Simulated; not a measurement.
# Sc4Zn3: the cost of one run

Computed with an electronic-structure code (DFT PBE, scalar-relativistic, plane waves, PAW, unless a step's input says otherwise).

## Step 1: The starting structure

It takes space group P4/mmm (No. 123, tetragonal). The conventional cell has a = 3.350 Å, b = 3.350 Å, c = 30.050 Å, α = 90.00°, β = 90.00°, γ = 90.00°. Around Sc (site symmetry 4mm) lie 4 Zn at 2.90 Å. Zn (site symmetry 4mm) is surrounded by 8 Sc at 2.90 Å. Around Sc (site symmetry 4mm) lie 8 Zn at 2.90 Å. Zn (site symmetry 4/mmm) has 8 Sc at 2.90 Å as nearest neighbours.

Structure file:

```xyz
7
Lattice="3.3500 0.0000 0.0000 0.0000 3.3500 0.0000 0.0000 0.0000 30.0500" Properties=species:S:1:pos:R:3 pbc="T T T"
Sc    0.0000    0.0000   10.0000
Zn    1.6750    1.6750   11.6750
Sc    0.0000    0.0000   13.3500
Zn    1.6750    1.6750   15.0250
Sc    0.0000    0.0000   16.7000
Zn    1.6750    1.6750   18.3750
Sc    0.0000    0.0000   20.0500
```

Slab cut from the bulk at the bulk's listed lattice constants, lower half held.

## Step 2: Relaxing the atoms

input.yaml

```yaml
crystal:
  lattice:
    - [3.35, 0.0, 0.0]
    - [0.0, 3.35, 0.0]
    - [0.0, 0.0, 30.050000279]
  atoms:
    - { symbol: Sc, position: [0.0, 0.0, 0.3327786991] }
    - { symbol: Zn, position: [0.5, 0.5, 0.3885191358] }
    - { symbol: Sc, position: [0.0, 0.0, 0.4442595632] }
    - { symbol: Zn, position: [0.5, 0.5, 0.5] }
    - { symbol: Sc, position: [0.0, 0.0, 0.5557404368] }
    - { symbol: Zn, position: [0.5, 0.5, 0.6114808642] }
    - { symbol: Sc, position: [0.0, 0.0, 0.6672213009] }
basis:
  ecutwfc: 420.0
  fft_grid_basis: typed
kpoints:
  mp_grid: { grid: [8, 8, 1] }
hamiltonian:
  xc: pbe
scf:
  occupations: { method: gaussian, width: 0.1 }
output:
  forces: true
  eigenvalues: true
efield:
  axis: 3
  dipole_correction: true
  ramp_width: 0.04
relax:
  adjacent_minimum: "off"
  f_tol: 0.04
  max_steps: 40
  constraints: [{ sites: [0, 1, 2] }]
```

Started as:

```console
> dft run input.yaml --threads 1 --pin off --max-ram 2211MiB --backend cpu --events-out ev --progress --plain --runs-dir out
```

Q: Estimate wall time and peak memory on 1 thread of Arm Neoverse V1, shared host.

About 84 s, with a peak of 0.56 GiB.
